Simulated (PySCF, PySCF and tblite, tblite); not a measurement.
**C6H9NO: a path driven as rotation about a bond, and NMR exchange**

Aim: the barrier and rate of rotation about a bond in C6H9NO (`C=CC(=O)N(C)C=C`), and what it does to NMR lines.

Programs: PySCF 2.14.0 with density-fitted response routines of our own, and tblite 0.8.0. All values are computed, except where a source is named. Atoms count from 0 throughout.

## (1) The molecule as given

17 atoms, charge 0, multiplicity 1; geometry from: force field or distance geometry start.

Bonds of the start (Å): C0–C1 1.36, C0–H8 1.08, C0–H9 1.08, C1–C2 1.48, C1–H10 1.08, C2–N4 1.41, C2–O3 1.24, C5–H11 1.10, C5–H12 1.09, C5–H13 1.10, C6–C7 1.33, C6–H14 1.08, C7–H15 1.08, C7–H16 1.09, N4–C5 1.47, N4–C6 1.38.

## (2) GFN2-xTB relaxation, start minimum

Job settings and geometry (Å):

```
{"job": {"xc": "GFN2-xTB", "basis": "xTB", "kind": "relax"}, "charge": 0, "multiplicity": 1}
C      2.946000    -1.051400     0.303500
C      1.640500    -1.003100    -0.056200
C      1.008400     0.287000    -0.397000
O      1.692900     1.204000    -0.870900
N     -0.389700     0.392000    -0.207100
C     -1.027900     1.592400    -0.764400
C     -1.150800    -0.493600     0.531300
C     -2.469300    -0.429000     0.724100
H      3.541300    -0.146700     0.366300
H      3.420700    -1.991900     0.533100
H      1.066000    -1.919500    -0.142000
H     -1.407100     2.203400     0.063200
H     -1.848100     1.301500    -1.415300
H     -0.324900     2.201100    -1.350900
H     -0.623900    -1.293400     1.037000
H     -3.109200     0.331500     0.294300
H     -2.971800    -1.172500     1.341000
```

Launch:

```console
OMP_NUM_THREADS=1 python ens_run.py task.json out
```

The driver reads the study from task.json and runs its stages one after another.

Standard output:

```text
step      E/eV     max force
  0    -663.10953    1.810
  1    -663.17181    1.329
  2    -663.20138    0.401
  3    -663.21519    0.324
  4    -663.23063    0.436
  5    -663.23617    0.213
  6    -663.24160    0.179
  7    -663.24441    0.134
  8    -663.24564    0.087
  9    -663.24644    0.073
 10    -663.24728    0.098
 11    -663.24806    0.100
 12    -663.24879    0.064
 13    -663.24932    0.051
 14    -663.24962    0.050
 15    -663.24982    0.039
 16    -663.24999    0.028
 17    -663.25012    0.023
 18    -663.25023    0.029
 19    -663.25035    0.035
 20    -663.25051    0.035
 21    -663.25074    0.042
 22    -663.25099    0.042
 23    -663.25126    0.039
 24    -663.25156    0.050
 25    -663.25190    0.052
 26    -663.25224    0.043
 27    -663.25253    0.047
 28    -663.25277    0.035
 29    -663.25302    0.040
 30    -663.25326    0.040
 31    -663.25351    0.046
 32    -663.25379    0.047
 33    -663.25411    0.045
 34    -663.25446    0.043
 35    -663.25474    0.040
 36    -663.25492    0.033
 37    -663.25507    0.032
 38    -663.25521    0.036
 39    -663.25533    0.023
 40    -663.25542    0.020
 41    -663.25547    0.017
 42    -663.25552    0.021
 43    -663.25556    0.016
 44    -663.25559    0.014
 45    -663.25562    0.013
 46    -663.25565    0.016
 47    -663.25569    0.018
 48    -663.25574    0.018
 49    -663.25579    0.016
 50    -663.25583    0.016
 51    -663.25587    0.016
 52    -663.25591    0.015
 53    -663.25596    0.018
 54    -663.25601    0.020
 55    -663.25606    0.018
 56    -663.25610    0.017
 57    -663.25614    0.017
 58    -663.25619    0.020
 59    -663.25623    0.017
 60    -663.25626    0.011
 61    -663.25628    0.012
 62    -663.25631    0.015
 63    -663.25635    0.022
 64    -663.25641    0.027
 65    -663.25647    0.027
 66    -663.25652    0.021
 67    -663.25656    0.016
 68    -663.25659    0.018
 69    -663.25661    0.017
 70    -663.25663    0.009
 71    -663.25664    0.008
 72    -663.25665    0.012
 73    -663.25666    0.012
 74    -663.25667    0.011
 75    -663.25668    0.007
 76    -663.25669    0.010
 77    -663.25669    0.009
 78    -663.25670    0.012
 79    -663.25672    0.013
 80    -663.25673    0.009
 81    -663.25674    0.008
 82    -663.25675    0.008
 83    -663.25676    0.008
 84    -663.25677    0.008
 85    -663.25678    0.009
 86    -663.25680    0.010
 87    -663.25681    0.009
 88    -663.25683    0.009
 89    -663.25685    0.009
 90    -663.25687    0.009
 91    -663.25688    0.009
 92    -663.25689    0.009
 93    -663.25690    0.007
 94    -663.25690    0.007
 95    -663.25692    0.009
 96    -663.25693    0.012
 97    -663.25695    0.012
 98    -663.25697    0.010
 99    -663.25698    0.008
100    -663.25700    0.010
101    -663.25702    0.013
102    -663.25705    0.014
103    -663.25707    0.012
104    -663.25709    0.008
105    -663.25710    0.007
106    -663.25711    0.008
107    -663.25712    0.008
108    -663.25713    0.007
109    -663.25714    0.004
110    -663.25714    0.004
111    -663.25715    0.004
112    -663.25715    0.005
113    -663.25715    0.004
114    -663.25715    0.004
115    -663.25716    0.006
116    -663.25716    0.006
117    -663.25717    0.008
118    -663.25718    0.009
119    -663.25720    0.010
120    -663.25721    0.008
121    -663.25722    0.008
122    -663.25723    0.007
123    -663.25724    0.006
124    -663.25725    0.005
125    -663.25725    0.005
126    -663.25726    0.005
127    -663.25726    0.005
128    -663.25726    0.003
```

The energy fell by 0.148 eV, and the atoms moved 0.14 Å (root mean square).

## (3) Relaxed scan, rotation

Job settings and geometry (Å):

```
{"job": {"xc": "GFN2-xTB", "basis": "xTB", "coordinate": [["t", [7, 6, 4, 2], 0.25], ["t", [7, 6, 4, 5], 0.25], ["t", [14, 6, 4, 2], 0.25], ["t", [14, 6, 4, 5], 0.25]], "kind": "drive"}, "charge": 0, "multiplicity": 1}
C      2.828024    -1.063913     0.386442
C      1.610011    -1.012923    -0.127785
C      0.982261     0.283534    -0.499453
O      1.619443     1.172468    -1.032194
N     -0.361987     0.413660    -0.248706
C     -1.036529     1.590863    -0.753387
C     -1.075550    -0.472825     0.540573
C     -2.382909    -0.426266     0.766747
H      3.371751    -0.159159     0.602126
H      3.317522    -1.995748     0.614259
H      1.059289    -1.911964    -0.367641
H     -1.493626     2.147519     0.065886
H     -1.805711     1.306708    -1.473497
H     -0.291086     2.213398    -1.245387
H     -0.470691    -1.230692     1.015990
H     -3.034913     0.310033     0.334930
H     -2.842296    -1.152663     1.411187
```

Standard output:

```text
point  coordinate     E/eV
  0    -68.800     -663.23587
  1    -54.000     -663.18851
  2    -39.100     -663.11996
  3    -23.900     -663.07615
  4     -8.700     -663.04647
  5      6.700     -663.04751
  6     21.900     -663.09321
  7     36.900     -663.14289
  8     51.700     -663.18944
  9     66.300     -663.18758
 10     80.900     -663.14061
 11     96.000     -663.08433
```

The highest point is number 4, 4.4 kcal/mol above the first.

## (4) Nudged elastic band, leg 1

The job, as its differences from that of step 3:

```diff
@@ -1,2 +1,2 @@
-{"job": {"xc": "GFN2-xTB", "basis": "xTB", "coordinate": [["t", [7, 6, 4, 2], 0.25], ["t", [7, 6, 4, 5], 0.25], ["t", [14, 6, 4, 2], 0.25], ["t", [14, 6, 4, 5], 0.25]], "kind": "drive"}, "charge": 0, "multiplicity": 1}
+{"job": {"xc": "GFN2-xTB", "basis": "xTB", "kind": "neb"}, "charge": 0, "multiplicity": 1}
 C      2.828024    -1.063913     0.386442
```

Standard output:

```text
image   E - E0 / eV
  0       0.0000
  1       0.0598
  2       0.1681
  3       0.2082
  4       0.1856
  5       0.1051
  6       0.0606
```

The highest point is number 3, 4.8 kcal/mol above the first.

## (5) Saddle search, leg 1

Job settings and geometry (Å):

```
{"job": {"xc": "GFN2-xTB", "basis": "xTB", "kind": "saddle"}, "charge": 0, "multiplicity": 1}
C      2.729983    -1.239213     0.077451
C      1.432670    -0.975016     0.105429
C      0.916419     0.303791    -0.442145
O      1.580554     1.035208    -1.154637
N     -0.368095     0.602467    -0.103441
C     -0.956964     1.843510    -0.558772
C     -1.154862    -0.159857     0.792534
C     -2.133742    -0.949414     0.391212
H      3.412058    -0.518184    -0.343042
H      3.146766    -2.154365     0.461697
H      0.709804    -1.665276     0.515738
H     -1.246573     2.461520     0.294560
H     -1.838111     1.648544    -1.172661
H     -0.204595     2.365137    -1.148815
H     -0.932665    -0.019415     1.847059
H     -2.345979    -1.092901    -0.654814
H     -2.746670    -1.486536     1.092646
```

Standard output:

```text
step      E/eV     max force
  0    -663.04903   0.0315
  1    -663.04950   0.0817
  2    -663.04964   0.0279
  3    -663.04984   0.0335
  4    -663.04970   0.0569
  5    -663.04942   0.0801
  6    -663.04968   0.0536
  7    -663.04970   0.0773
  8    -663.05045   0.0542
  9    -663.05049   0.0336
 10    -663.05062   0.0298
 11    -663.05079   0.0105
 12    -663.05081   0.0041
lowest wavenumbers (cm-1): -106.8 63.3 95.3 136.6 171.2 193.0
```

Point group C1; 1 imaginary mode, 107i cm⁻¹, carried by C7, H15, H14, C6. Steps downhill from it reached both ends.

## (6) Saddle search, other pyramid

Job settings and geometry (Å):

```
{"job": {"xc": "GFN2-xTB", "basis": "xTB", "kind": "saddle"}, "charge": 0, "multiplicity": 1}
C     -2.596845     3.380216    -0.884309
C     -2.133307     2.248299    -0.376505
C     -0.744858     1.808001    -0.657128
O      0.013604     2.427841    -1.381338
N     -0.367141     0.651154    -0.046020
C      0.954150     0.112676    -0.285947
C     -1.199029    -0.129892     0.792160
C     -2.048243    -1.025579     0.323912
H     -1.959335     3.990884    -1.503034
H     -3.599846     3.728491    -0.706134
H     -2.737988     1.608247     0.249657
H      0.885137    -0.878521    -0.740393
H      1.511931     0.036730     0.649442
H      1.466683     0.792064    -0.965253
H     -1.131110     0.091473     1.854244
H     -2.116331    -1.237173    -0.730022
H     -2.695715    -1.583101     0.976982
```

Standard output:

```text
step      E/eV     max force
  0    -663.03729   0.3442
  1    -663.04923   0.1956
  2    -663.04947   0.2801
  3    -663.05081   0.0518
  4    -663.05086   0.0209
  5    -663.05079   0.0272
  6    -663.05081   0.0045
  7    -663.05081   0.0014
lowest wavenumbers (cm-1): -106.8 62.1 95.2 139.9 171.2 192.8
```

Point group C1; 1 imaginary mode, 107i cm⁻¹, carried by C7, H15, H14, C6. It was not shown to link both ends.

## (7) Shieldings, start: PBE0/pcSseg-1 in chloroform

Job settings and geometry (Å):

```
{"job": {"kind": "nmr", "xc": "PBE0", "basis": "pcSseg-1", "solvent": "chloroform", "pop": false}, "charge": 0, "multiplicity": 1}
C      2.828024    -1.063913     0.386442
C      1.610011    -1.012923    -0.127785
C      0.982261     0.283534    -0.499453
O      1.619443     1.172468    -1.032194
N     -0.361987     0.413660    -0.248706
C     -1.036529     1.590863    -0.753387
C     -1.075550    -0.472825     0.540573
C     -2.382909    -0.426266     0.766747
H      3.371751    -0.159159     0.602126
H      3.317522    -1.995748     0.614259
H      1.059289    -1.911964    -0.367641
H     -1.493626     2.147519     0.065886
H     -1.805711     1.306708    -1.473497
H     -0.291086     2.213398    -1.245387
H     -0.470691    -1.230692     1.015990
H     -3.034913     0.310033     0.334930
H     -2.842296    -1.152663     1.411187
```

Standard output:

```text
coarse grid: 14248 points
cycle   1  E = -363.3271184677  dE =  1.272e+00  |g| = 8.644e-01  |ddm| = 3.686e+00
cycle   2  E = -362.8845477315  dE =  4.426e-01  |g| = 1.737e+00  |ddm| = 2.077e+00
cycle   3  E = -363.4692578649  dE = -5.847e-01  |g| = 1.741e-01  |ddm| = 1.554e+00
cycle   4  E = -363.4758237183  dE = -6.566e-03  |g| = 6.365e-02  |ddm| = 1.831e-01
cycle   5  E = -363.4766590901  dE = -8.354e-04  |g| = 1.870e-02  |ddm| = 5.284e-02
cycle   6  E = -363.4767382979  dE = -7.921e-05  |g| = 4.473e-03  |ddm| = 1.733e-02
cycle   7  E = -363.4767419846  dE = -3.687e-06  |g| = 1.644e-03  |ddm| = 3.627e-03
final grid: 137800 points
cycle   8  E = -363.5345506541  dE = -3.410e-05  |g| = 1.264e-02  |ddm| = 3.438e-02
cycle   9  E = -363.5344838522  dE =  6.680e-05  |g| = 2.261e-02  |ddm| = 2.605e-02
cycle  10  E = -363.5345836454  dE = -9.979e-05  |g| = 2.818e-03  |ddm| = 1.770e-02
cycle  11  E = -363.5345852653  dE = -1.620e-06  |g| = 3.220e-04  |ddm| = 1.936e-03
cycle  12  E = -363.5345852820  dE = -1.669e-08  |g| = 1.769e-04  |ddm| = 4.162e-04
cycle  13  E = -363.5345852892  dE = -7.213e-09  |g| = 4.311e-05  |ddm| = 1.679e-04
cycle  14  E = -363.5345852896  dE = -4.111e-10  |g| = 1.101e-05  |ddm| = 3.473e-05
converged SCF energy = -363.5345852896

GIAO shielding tensors (ppm)
atom      isotropic    diamagn.    paramagn.     s11        s22        s33       span
  0 C       49.132     252.394    -203.262    -71.932     46.219    173.108    245.039
  1 C       46.879     259.826    -212.947    -72.164     59.809    152.992    225.156
  2 C       14.806     247.159    -232.353    -68.616     24.708     88.325    156.941
  3 O      -81.437     402.451    -483.888   -403.537   -165.977    325.202    728.739
  4 N      100.338     335.855    -235.517      8.610    124.902    167.503    158.893
  5 C      157.912     246.815     -88.903    131.182    160.621    181.934     50.753
  6 C       44.999     255.193    -210.194    -62.677     60.898    136.775    199.452
  7 C       91.225     255.736    -164.511      5.840     94.101    173.735    167.895
  8 H       25.125      30.359      -5.234     20.956     24.994     29.425      8.469
  9 H       25.451      27.984      -2.534     22.479     25.288     28.585      6.106
 10 H       24.750      32.454      -7.704     21.776     23.494     28.978      7.202
 11 H       29.293      30.586      -1.292     25.507     26.835     35.538     10.031
 12 H       29.055      30.251      -1.196     24.812     26.606     35.748     10.937
 13 H       26.737      30.996      -4.259     21.088     28.140     30.983      9.894
 14 H       24.485      33.700      -9.215     20.613     23.236     29.606      8.994
 15 H       27.138      31.937      -4.798     24.594     25.158     31.663      7.069
 16 H       27.120      29.745      -2.625     25.075     25.949     30.337      5.262
```

It took 30 s on 1 thread of Intel Xeon Platinum 8488C, shared host; peak memory 0.91 GiB.

Key values: HOMO -6.61 eV, LUMO -1.08 eV; dipole 3.14 D.

## (8) Shieldings, saddle of leg 1: PBE0/pcSseg-1 in chloroform

Job settings and geometry (Å):

```
{"job": {"kind": "nmr", "xc": "PBE0", "basis": "pcSseg-1", "solvent": "chloroform", "pop": false}, "charge": 0, "multiplicity": 1}
C      2.675351    -1.314794    -0.026667
C      1.444837    -0.902978     0.238306
C      0.924833     0.352688    -0.356084
O      1.595663     1.074788    -1.071978
N     -0.367141     0.651154    -0.046020
C     -0.958312     1.875130    -0.541735
C     -1.199029    -0.129892     0.792160
C     -2.048243    -1.025579     0.323912
H      3.304295    -0.736408    -0.683975
H      3.087654    -2.217666     0.390324
H      0.781509    -1.453440     0.889744
H     -1.263346     2.515141     0.289587
H     -1.830927     1.655484    -1.159909
H     -0.203989     2.385172    -1.138868
H     -1.131110     0.091473     1.854244
H     -2.116331    -1.237173    -0.730022
H     -2.695715    -1.583101     0.976982
```

Standard output:

```text
coarse grid: 14248 points
cycle   1  E = -363.3256848334  dE =  1.244e+00  |g| = 8.522e-01  |ddm| = 3.691e+00
cycle   2  E = -362.8822546076  dE =  4.434e-01  |g| = 1.724e+00  |ddm| = 2.316e+00
cycle   3  E = -363.4618894830  dE = -5.796e-01  |g| = 1.809e-01  |ddm| = 1.769e+00
cycle   4  E = -363.4689306050  dE = -7.041e-03  |g| = 6.634e-02  |ddm| = 1.905e-01
cycle   5  E = -363.4697811520  dE = -8.505e-04  |g| = 2.380e-02  |ddm| = 5.338e-02
cycle   6  E = -363.4698980976  dE = -1.169e-04  |g| = 5.241e-03  |ddm| = 1.806e-02
cycle   7  E = -363.4699033481  dE = -5.250e-06  |g| = 1.809e-03  |ddm| = 4.579e-03
final grid: 137800 points
cycle   8  E = -363.5269339231  dE = -1.799e-05  |g| = 1.278e-02  |ddm| = 2.751e-02
cycle   9  E = -363.5268654782  dE =  6.844e-05  |g| = 2.302e-02  |ddm| = 2.772e-02
cycle  10  E = -363.5269664591  dE = -1.010e-04  |g| = 2.742e-03  |ddm| = 1.916e-02
cycle  11  E = -363.5269680289  dE = -1.570e-06  |g| = 4.415e-04  |ddm| = 1.959e-03
cycle  12  E = -363.5269680716  dE = -4.274e-08  |g| = 1.321e-04  |ddm| = 4.591e-04
cycle  13  E = -363.5269680759  dE = -4.316e-09  |g| = 3.567e-05  |ddm| = 1.227e-04
cycle  14  E = -363.5269680762  dE = -2.748e-10  |g| = 8.222e-06  |ddm| = 3.105e-05
converged SCF energy = -363.5269680762

GIAO shielding tensors (ppm)
atom      isotropic    diamagn.    paramagn.     s11        s22        s33       span
  0 C       49.230     252.170    -202.940    -71.928     42.971    176.648    248.575
  1 C       51.784     259.470    -207.686    -67.697     68.448    154.602    222.299
  2 C       20.982     247.212    -226.229    -61.071     31.277     92.741    153.812
  3 O       -3.475     403.066    -406.541   -258.229   -127.414    375.219    633.448
  4 N      120.859     334.899    -214.041     27.606    140.487    194.484    166.878
  5 C      151.222     245.215     -93.994    122.775    148.077    182.813     60.039
  6 C       38.126     255.064    -216.939    -83.314     66.739    130.952    214.267
  7 C       55.525     254.697    -199.172    -63.468     68.484    161.558    225.027
  8 H       24.846      30.543      -5.697     21.553     23.835     29.149      7.595
  9 H       25.478      28.438      -2.960     22.737     25.011     28.686      5.949
 10 H       24.740      33.649      -8.909     21.016     21.545     31.660     10.643
 11 H       28.979      28.820       0.159     24.463     27.059     35.414     10.951
 12 H       29.174      29.573      -0.399     24.141     27.909     35.472     11.331
 13 H       26.801      30.600      -3.799     21.636     27.589     31.177      9.541
 14 H       24.761      31.583      -6.822     22.971     24.694     26.617      3.646
 15 H       25.837      32.068      -6.231     21.234     25.733     30.544      9.310
 16 H       25.774      29.343      -3.570     22.837     25.756     28.728      5.890
```

It took 34 s on 1 thread of Intel Xeon Platinum 8488C, shared host; peak memory 0.89 GiB.

Key values: HOMO -7.18 eV, LUMO -1.06 eV; dipole 4.45 D.

## (9) Shieldings, end: PBE0/pcSseg-1 in chloroform

Job settings and geometry (Å):

```
{"job": {"kind": "nmr", "xc": "PBE0", "basis": "pcSseg-1", "solvent": "chloroform", "pop": false}, "charge": 0, "multiplicity": 1}
C      2.334167    -1.525002    -0.223105
C      1.341800    -0.831882     0.314301
C      0.841619     0.406880    -0.326890
O      1.552524     1.106923    -1.024613
N     -0.444548     0.780879    -0.021394
C     -0.877601     2.111716    -0.399101
C     -1.413513    -0.030856     0.556529
C     -1.534024    -1.344380     0.418180
H      2.755367    -1.228678    -1.169792
H      2.748540    -2.399243     0.249502
H      0.901564    -1.104139     1.262756
H     -1.251848     2.647000     0.475786
H     -1.664657     2.063650    -1.154065
H     -0.018963     2.638154    -0.812157
H     -2.145474     0.528532     1.128408
H     -0.861945    -1.927561    -0.185976
H     -2.322597    -1.874205     0.920525
```

Standard output:

```text
coarse grid: 14248 points
cycle   1  E = -363.3244814264  dE =  1.266e+00  |g| = 8.569e-01  |ddm| = 3.674e+00
cycle   2  E = -362.8908269555  dE =  4.337e-01  |g| = 1.718e+00  |ddm| = 2.136e+00
cycle   3  E = -363.4639115484  dE = -5.731e-01  |g| = 1.757e-01  |ddm| = 1.609e+00
cycle   4  E = -363.4706593484  dE = -6.748e-03  |g| = 6.092e-02  |ddm| = 1.847e-01
cycle   5  E = -363.4714325769  dE = -7.732e-04  |g| = 1.765e-02  |ddm| = 4.983e-02
cycle   6  E = -363.4715002909  dE = -6.771e-05  |g| = 4.111e-03  |ddm| = 1.434e-02
cycle   7  E = -363.4715033448  dE = -3.054e-06  |g| = 1.280e-03  |ddm| = 3.105e-03
final grid: 137800 points
cycle   8  E = -363.5294246937  dE = -3.838e-05  |g| = 1.314e-02  |ddm| = 4.115e-02
cycle   9  E = -363.5293536409  dE =  7.105e-05  |g| = 2.351e-02  |ddm| = 2.732e-02
cycle  10  E = -363.5294595434  dE = -1.059e-04  |g| = 2.802e-03  |ddm| = 1.874e-02
cycle  11  E = -363.5294611548  dE = -1.611e-06  |g| = 4.107e-04  |ddm| = 1.964e-03
cycle  12  E = -363.5294611863  dE = -3.146e-08  |g| = 1.922e-04  |ddm| = 5.090e-04
cycle  13  E = -363.5294611951  dE = -8.844e-09  |g| = 4.058e-05  |ddm| = 1.825e-04
cycle  14  E = -363.5294611955  dE = -3.606e-10  |g| = 1.113e-05  |ddm| = 3.782e-05
converged SCF energy = -363.5294611955

GIAO shielding tensors (ppm)
atom      isotropic    diamagn.    paramagn.     s11        s22        s33       span
  0 C       51.697     252.868    -201.171    -69.529     50.263    174.359    243.889
  1 C       46.061     259.468    -213.408    -74.709     58.110    154.782    229.491
  2 C       15.821     247.895    -232.074    -69.137     22.851     93.749    162.885
  3 O      -71.199     402.872    -474.071   -383.238   -168.843    338.483    721.721
  4 N      106.042     335.018    -228.976      3.225    145.211    169.691    166.466
  5 C      152.575     245.008     -92.432    128.542    144.071    185.113     56.571
  6 C       43.152     253.643    -210.491    -69.977     71.126    128.307    198.284
  7 C       75.128     256.817    -181.688    -27.366     85.193    167.558    194.925
  8 H       25.034      30.756      -5.722     20.997     24.843     29.261      8.264
  9 H       25.583      28.679      -3.095     22.600     25.196     28.953      6.353
 10 H       24.589      33.411      -8.822     20.449     23.220     30.099      9.650
 11 H       28.980      28.924       0.057     24.428     27.202     35.311     10.884
 12 H       29.073      28.978       0.095     24.735     26.869     35.616     10.880
 13 H       26.961      30.381      -3.420     21.749     28.063     31.070      9.321
 14 H       25.104      31.300      -6.196     22.008     24.903     28.403      6.395
 15 H       26.678      33.174      -6.496     23.052     26.050     30.932      7.880
 16 H       26.423      29.546      -3.123     24.446     25.804     29.020      4.574
```

Run time: 28 s. Hardware: 1 thread of Intel Xeon Platinum 8488C, shared host; peak memory 1 GiB.

This run: HOMO -6.65 eV, LUMO -1.05 eV; dipole 3.73 D.

[end of part 1 of 2]
